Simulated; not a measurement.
# BaHg: the cost of one run

Method: DFT PBE, scalar-relativistic, plane waves, PAW.

3 further runs of the same task are left out: 1 for a known fault of the program, 2 that didn't finish. Runs told in other sessions of the task aren't counted.

## Step 1: Starting point

The structure is cubic, space group Pm-3m (No. 221). The conventional cell has a = 4.206 Å, b = 4.206 Å, c = 4.206 Å, α = 90.00°, β = 90.00°, γ = 90.00°. Around Ba (site symmetry m-3m) lie 8 Hg at 3.64 Å. Hg (site symmetry m-3m) has 8 Ba at 3.64 Å in its first shell of neighbours.

As a file:

```
Ba Hg
1.0
     4.20638    0.00000    0.00000
     0.00000    4.20638    0.00000
     0.00000    0.00000    4.20638
Ba Hg
1 1
Cartesian
  0.0000 0.0000 0.0000
  2.1032 2.1032 2.1032
```

An earlier run at PBE left this cell at 37.213 Å³/atom and -0.01 GPa (8×8×8 mesh).

The changes: atom 2 (Hg) moved 0.05 Å along y; atom 1 (Ba) moved 0.2 Å along y; strain e2 = +0.03, atoms carried along; strain e1 = -0.02, atoms carried along; all atoms moved at random (σ = 0.06 Å), cell strained at random (1 %); all atoms moved at random (σ = 0.15 Å), cell strained at random (1 %).

## Step 2: Atom 2 (Hg) moved 0.05 Å along y

input.yaml

```yaml
crystal:
  lattice:
    - [4.2063766515, 0.0, 0.0]
    - [0.0, 4.2063766515, 0.0]
    - [0.0, 0.0, 4.2063766515]
  atoms:
    - { symbol: Ba, position: [0.0, 0.0, 0.0] }
    - { symbol: Hg, position: [0.5, 0.5118867149, 0.5] }
basis:
  ecutwfc: 420
  ecutrho_ratio: 4
kpoints:
  mp_grid: { grid: [8, 8, 8] }
hamiltonian:
  xc: pbe
scf:
  occupations: { method: gaussian, width: 0.05 }
output:
  forces: true
  stress: true
  eigenvalues: true
  write_density: true
  write_potential: true
  elf: true
  volumetric_format: npy
```

Command:

```bash
$ dft run input.yaml --threads 2 --pin off --max-ram 2662MiB --backend cpu --events-out ev --progress --plain --runs-dir out
```

**Question.** How long does this run take on 2 threads of Arm Neoverse V2, shared host, and how much memory does it need?

About 6.2 s, with a peak of 0.42 GiB.
